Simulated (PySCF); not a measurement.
# KN (triplet): the SCF solver's settings, part 2 of 4

PySCF 2.14.0; each run moves one setting of the base script, with the edits that it forces. Earlier steps stand in the parts before.

**4. Initial guess hcore**

Variant 2 changes initial guess: minao → hcore.

File input.py:

```python
from pyscf import gto, scf
from pyscf.geomopt.geometric_solver import optimize

mol = gto.M(
    atom='K 0 0 0; N 0 0 2.6',
    basis='jorge-dzp-dkh',
    charge=0,
    spin=2,
    verbose=4,
)
mf = scf.ROHF(mol)
mf = mf.sfx2c1e()
mf.init_guess = 'hcore'
mf = mf.newton()
mf.kernel()
mol_eq = optimize(mf, maxsteps=30)
print('optimised geometry (angstrom)')
print(mol_eq.tostring('raw'))
print('orbital energies (hartree):', mf.mo_energy[..., max(0, mol.nelec[1]-3):mol.nelec[0]+3].round(4))
```

On the command line:

```sh
$ OMP_NUM_THREADS=1 python input.py
```

Output:

```text
[... 7 set-up lines left out, the same as in an earlier log ...]
[INPUT] symmetry False subgroup None
[... 12 set-up lines left out, the same as in an earlier log ...]
******** <class 'pyscf.soscf.newton_ah.SecondOrdersfX2C1eROHF'> ********
method = SecondOrdersfX2C1eROHF
initial guess = hcore
[... 16 set-up lines left out, the same as in an earlier log ...]
******** <class 'pyscf.x2c.sfx2c1e.sfX2C1eROHF'> Newton solver flags ********
[... 18 set-up lines left out, the same as in an earlier log ...]
Initial guess from hcore.
  HOMO = -12.3744233762305  LUMO = -10.1694744938623  gap/eV = 59.99972
  HOMO = 0.125455842200195  LUMO = 0.134075559373574  gap/eV = 0.23455
Initial guess E= -462.294851929732  |g|= 16.8511
macro= 0  E= -468.854863966027  delta_E= -6.56001  |g|= 15.2295  2 KF 14 JK
macro= 1  E= -477.008148858985  delta_E= -8.15328  |g|= 18.2614  2 KF 14 JK
macro= 2  E= -490.427047582562  delta_E= -13.4189  |g|= 21.129  2 KF 14 JK
macro= 3  E= -549.790212674588  delta_E= -59.3632  |g|= 38.5655  3 KF 15 JK
macro= 4  E= -596.369527997438  delta_E= -46.5793  |g|= 39.0122  2 KF 14 JK
macro= 5  E= -627.195880106418  delta_E= -30.8264  |g|= 17.7537  3 KF 15 JK
macro= 6  E= -645.787819874572  delta_E= -18.5919  |g|= 7.68917  3 KF 15 JK
macro= 7  E= -651.323972470952  delta_E= -5.53615  |g|= 3.07538  3 KF 15 JK
macro= 8  E= -653.775937092147  delta_E= -2.45196  |g|= 1.66911  3 KF 15 JK
macro= 9  E= -654.771853196834  delta_E= -0.995916  |g|= 1.38585  2 KF 14 JK
macro= 10  E= -655.66628378386  delta_E= -0.894431  |g|= 0.319275  3 KF 17 JK
macro= 11  E= -655.813442018475  delta_E= -0.147158  |g|= 0.136174  3 KF 18 JK
macro= 12  E= -655.826953700218  delta_E= -0.0135117  |g|= 0.0120079  3 KF 23 JK
macro= 13  E= -655.827053327543  delta_E= -9.96273e-05  |g|= 0.0076147  3 KF 24 JK
macro= 14  E= -655.82709278901  delta_E= -3.94615e-05  |g|= 0.000971835  3 KF 28 JK
macro= 15  E= -655.8270936748  delta_E= -8.85791e-07  |g|= 0.000461612  3 KF 30 JK
macro= 16  E= -655.827093746893  delta_E= -7.20925e-08  |g|= 0.000126571  3 KF 32 JK
macro= 17  E= -655.827093748234  delta_E= -1.34094e-09  |g|= 4.33729e-05  1 KF 13 JK
macro= 18  E= -655.827093748463  delta_E= -2.29761e-10  |g|= 1.27442e-05  1 KF 7 JK
Canonicalize SCF orbitals
macro X = 19  E=-655.827093748463  |g|= 1.27442e-05  total 49 KF 357 JK

WARN: HOMO -0.00046103033572501324 > LUMO -0.005193598893287418 was found in the canonicalized orbitals.

converged SCF energy = -655.827093748463
Create scanner for <class 'pyscf.grad.rohf.Gradients'>
Create scanner for <class 'pyscf.soscf.newton_ah.SecondOrdersfX2C1eROHF'>
input.py

Current date and time:

#|     Arguments passed to driver run_optimizer():      |#
logIni                    <dir>
maxiter                   30
----------------------------------------------------------
Custom engine selected.
Bonds will be generated from interatomic distances less than 1.20 times sum of covalent radii
6 internal coordinates being used (instead of 6 Cartesians)
Internal coordinate system (atoms numbered from 1):
Distance 1-2
Translation-X 1-2
Translation-Y 1-2
Translation-Z 1-2
Rotation-A 1-2
Rotation-B 1-2
Rotation-C 1-2
> ===== Optimization Info: ====
> Job type: Energy minimization
> Maximum number of optimization cycles: 30
> Initial / maximum trust radius (Angstrom): 0.100 / 0.300
> Convergence Criteria:
> Will converge when all 5 criteria are reached:
>  |Delta-E| < 1.00e-06
>  RMS-Grad  < 3.00e-04
>  Max-Grad  < 4.50e-04
>  RMS-Disp  < 1.20e-03
>  Max-Disp  < 1.80e-03
> === End Optimization Info ===

Geometry optimization cycle 1
Cartesian coordinates (Angstrom)
 Atom        New coordinates             dX        dY        dZ
   K   0.000000   0.000000   0.000000    0.000000  0.000000  0.000000
   N   0.000000   0.000000   2.600000    0.000000  0.000000  0.000000

WARN: Mole.unit (angstrom) is changed to Bohr

New geometry
   1 K      0.000000000000   0.000000000000   0.000000000000 AA    0.000000000000   0.000000000000   0.000000000000 Bohr
   2 N      0.000000000000   0.000000000000   2.600000000000 AA    0.000000000000   0.000000000000   4.913287923869 Bohr

******** <class 'pyscf.scf.hf.SecondOrdersfX2C1eROHF_Scanner'> ********
method = SecondOrdersfX2C1eROHF_Scanner
initial guess = hcore
damping factor = 0
level_shift factor = 0
DIIS = <class 'pyscf.scf.diis.CDIIS'>
diis_start_cycle = 1
diis_space = 8
diis_damp = 0
SCF conv_tol = 1e-09
SCF conv_tol_grad = None
SCF max_cycles = 50
direct_scf = True
direct_scf_tol = 1e-13
num. doubly occ = 12  num. singly occ = 2

******** <class 'pyscf.x2c.sfx2c1e.SpinFreeX2CHelper'> ********
approx = 1e
xuncontract = 1
******** <class 'pyscf.x2c.sfx2c1e.sfX2C1eROHF'> Newton solver flags ********
SCF tol = 1e-09
conv_tol_grad = None
max. SCF cycles = 50
direct_scf = True
direct_scf_tol = 1e-13
max_cycle_inner = 12
max_stepsize = 0.05
ah_start_tol = 1e+09
ah_level_shift = 0
ah_conv_tol = 1e-12
ah_lindep = 1e-14
ah_start_cycle = 1
ah_max_cycle = 40
ah_grad_trust_region = 2.5
kf_interval = 4
kf_trust_region = 5
canonicalization = True
Set conv_tol_grad to 3.16228e-05

WARN: HOMO -0.000461030360165063 >= LUMO -0.00519359900302313

Initial guess E= -655.82709374256  |g|= 3.66007e-05
macro= 0  E= -655.827093750884  delta_E= -8.32415e-09  |g|= 3.66007e-05  1 KF 9 JK
macro= 1  E= -655.827093751357  delta_E= -4.7271e-10  |g|= 1.19487e-05  1 KF 5 JK
Canonicalize SCF orbitals
macro X = 2  E=-655.827093751357  |g|= 1.19487e-05  total 3 KF 17 JK

WARN: HOMO -0.0004580596121873723 > LUMO -0.005194003954008179 was found in the canonicalized orbitals.

converged SCF energy = -655.827093751357

******** <class 'pyscf.grad.rhf.Gradients_Scanner'> for <class 'pyscf.scf.hf.SecondOrdersfX2C1eROHF_Scanner'> ********
unit = Eh/Bohr
--------------- SecondOrdersfX2C1eROHF_Scanner gradients ---------------
         x                y                z
0 K    -0.0000002893     0.0000003899     0.0024128122
1 N     0.0000002893    -0.0000003899    -0.0024128122
----------------------------------------------
cycle 1: E = -655.827093751  dE = -655.827  norm(grad) = 0.00341223
Step    0 : Gradient = 2.413e-03/2.413e-03 (rms/max) Energy = -655.8270937514
Hessian Eigenvalues: 4.44585e-02 5.00000e-02 5.00000e-02 ... 5.00000e-02 5.00000e-02 5.00000e-02

Geometry optimization cycle 2
Cartesian coordinates (Angstrom)
 Atom        New coordinates             dX        dY        dZ
   K   0.000007  -0.000009  -0.014360    0.000007 -0.000009 -0.014360
   N  -0.000007   0.000009   2.614360   -0.000007  0.000009  0.014360
New geometry
   1 K      0.000006751542  -0.000009098830  -0.014359507692 AA    0.000012758565  -0.000017194296  -0.027135536822 Bohr
   2 N     -0.000006751542   0.000009098830   2.614359507692 AA   -0.000012758565   0.000017194296   4.940423460690 Bohr

******** <class 'pyscf.scf.hf.SecondOrdersfX2C1eROHF_Scanner'> ********
method = SecondOrdersfX2C1eROHF_Scanner
initial guess = hcore
damping factor = 0
level_shift factor = 0
DIIS = <class 'pyscf.scf.diis.CDIIS'>
diis_start_cycle = 1
diis_space = 8
diis_damp = 0
SCF conv_tol = 1e-09
SCF conv_tol_grad = None
SCF max_cycles = 50
direct_scf = True
direct_scf_tol = 1e-13
num. doubly occ = 12  num. singly occ = 2

******** <class 'pyscf.x2c.sfx2c1e.SpinFreeX2CHelper'> ********
approx = 1e
xuncontract = 1
******** <class 'pyscf.x2c.sfx2c1e.sfX2C1eROHF'> Newton solver flags ********
SCF tol = 1e-09
conv_tol_grad = None
max. SCF cycles = 50
direct_scf = True
direct_scf_tol = 1e-13
max_cycle_inner = 12
max_stepsize = 0.05
ah_start_tol = 1e+09
ah_level_shift = 0
ah_conv_tol = 1e-12
ah_lindep = 1e-14
ah_start_cycle = 1
ah_max_cycle = 40
ah_grad_trust_region = 2.5
kf_interval = 4
kf_trust_region = 5
canonicalization = True
Set conv_tol_grad to 3.16228e-05

WARN: HOMO 0.00162575748381573 >= LUMO -0.00535543385774784

Initial guess E= -655.827149919489  |g|= 0.00247508
macro= 0  E= -655.827156391778  delta_E= -6.47229e-06  |g|= 0.000449036  2 KF 9 JK
macro= 1  E= -655.827156391777  delta_E= 4.54747e-13  |g|= 7.9828e-06  1 KF 2 JK
Canonicalize SCF orbitals
macro X = 2  E=-655.827156391777  |g|= 7.9828e-06  total 4 KF 14 JK

WARN: HOMO 0.0004818570355910935 > LUMO -0.005577556788336549 was found in the canonicalized orbitals.

converged SCF energy = -655.827156391777

******** <class 'pyscf.grad.rhf.Gradients_Scanner'> for <class 'pyscf.scf.hf.SecondOrdersfX2C1eROHF_Scanner'> ********
unit = Eh/Bohr
--------------- SecondOrdersfX2C1eROHF_Scanner gradients ---------------
         x                y                z
0 K    -0.0000003412     0.0000004619    -0.0000598941
1 N     0.0000003412    -0.0000004619     0.0000598941
----------------------------------------------
cycle 2: E = -655.827156392  dE = -6.26404e-05  norm(grad) = 8.47069e-05
Step    1 : Displace = 1.436e-02/1.436e-02 (rms/max) Trust = 1.000e-01 (=) Grad = 5.990e-05/5.990e-05 (rms/max) E (change) = -655.8271563918 (-6.264e-05) Quality = 0.957
Hessian Eigenvalues: 4.55620e-02 5.00000e-02 5.00000e-02 ... 5.00000e-02 5.00000e-02 5.00001e-02

Geometry optimization cycle 3
Cartesian coordinates (Angstrom)
 Atom        New coordinates             dX        dY        dZ
   K   0.000015  -0.000020  -0.014012    0.000008 -0.000011  0.000348
   N  -0.000015   0.000020   2.614012   -0.000008  0.000011 -0.000348
New geometry
   1 K      0.000014693582  -0.000019848132  -0.014011693573 AA    0.000027766845  -0.000037507533  -0.026478263395 Bohr
   2 N     -0.000014693582   0.000019848132   2.614011693571 AA   -0.000027766845   0.000037507533   4.939766187259 Bohr

******** <class 'pyscf.scf.hf.SecondOrdersfX2C1eROHF_Scanner'> ********
method = SecondOrdersfX2C1eROHF_Scanner
initial guess = hcore
damping factor = 0
level_shift factor = 0
DIIS = <class 'pyscf.scf.diis.CDIIS'>
diis_start_cycle = 1
diis_space = 8
diis_damp = 0
SCF conv_tol = 1e-09
SCF conv_tol_grad = None
SCF max_cycles = 50
direct_scf = True
direct_scf_tol = 1e-13
num. doubly occ = 12  num. singly occ = 2

******** <class 'pyscf.x2c.sfx2c1e.SpinFreeX2CHelper'> ********
approx = 1e
xuncontract = 1
******** <class 'pyscf.x2c.sfx2c1e.sfX2C1eROHF'> Newton solver flags ********
SCF tol = 1e-09
conv_tol_grad = None
max. SCF cycles = 50
direct_scf = True
direct_scf_tol = 1e-13
max_cycle_inner = 12
max_stepsize = 0.05
ah_start_tol = 1e+09
ah_level_shift = 0
ah_conv_tol = 1e-12
ah_lindep = 1e-14
ah_start_cycle = 1
ah_max_cycle = 40
ah_grad_trust_region = 2.5
kf_interval = 4
kf_trust_region = 5
canonicalization = True
Set conv_tol_grad to 3.16228e-05

WARN: HOMO 0.000433176699806347 >= LUMO -0.00557307432181164

Initial guess E= -655.827156429389  |g|= 5.79887e-05
macro= 0  E= -655.827156433142  delta_E= -3.75212e-09  |g|= 5.79887e-05  1 KF 5 JK
macro= 1  E= -655.827156433142  delta_E= -6.82121e-13  |g|= 1.22323e-05  1 KF 2 JK
Canonicalize SCF orbitals
macro X = 2  E=-655.827156433142  |g|= 1.22323e-05  total 3 KF 10 JK

WARN: HOMO 0.0004591064311529112 > LUMO -0.005568295380106231 was found in the canonicalized orbitals.

converged SCF energy = -655.827156433142

******** <class 'pyscf.grad.rhf.Gradients_Scanner'> for <class 'pyscf.scf.hf.SecondOrdersfX2C1eROHF_Scanner'> ********
unit = Eh/Bohr
--------------- SecondOrdersfX2C1eROHF_Scanner gradients ---------------
         x                y                z
0 K    -0.0000003235     0.0000004379    -0.0000031704
1 N     0.0000003235    -0.0000004379     0.0000031704
----------------------------------------------
cycle 3: E = -655.827156433  dE = -4.13648e-08  norm(grad) = 4.54919e-06
Step    2 : Displace = 3.478e-04/3.478e-04 (rms/max) Trust = 1.414e-01 (+) Grad = 3.217e-06/3.217e-06 (rms/max) E (change) = -655.8271564331 (-4.136e-08) Quality = 1.050
Hessian Eigenvalues: 4.55620e-02 5.00000e-02 5.00000e-02 ... 5.00000e-02 5.00000e-02 5.00001e-02
Converged! =D

    #| If this code has benefited your research, please support us by citing: |#
    #| Wang, L.-P.; Song, C.C. (2016) "Geometry optimization made simple with |#
    #| translation and rotation coordinates", J. Chem, Phys. 144, 214108.     |#
    #|                                     |#
optimised geometry (angstrom)
K           0.00001469       -0.00001985       -0.01401169
N          -0.00001469        0.00001985        2.61401169
orbital energies (hartree): [-9.441e-01 -7.556e-01 -2.231e-01 -5.000e-04 -5.000e-04 -5.200e-03
  7.210e-02  7.210e-02]
```

Wall time 4.6 s (1 thread of Arm Neoverse V2, shared host).

Outcome: at the starting geometry E(SCF) = -655.827094 Eh (no change), 19 macro-iterations, optimised bond 2.628 Å in 3 steps; the optimisation lowers the energy by 0.002 eV.

The steps of the relaxation:

```
step  energy from step 1 (hartree)
   1                      0.000000
   2                     -0.000063
   3                     -0.000063
```

The bond:

```
 bond  before (Å)  after (Å)  change (Å)
K1–N2       2.600      2.628      +0.028
```

[end of part 2 of 4]
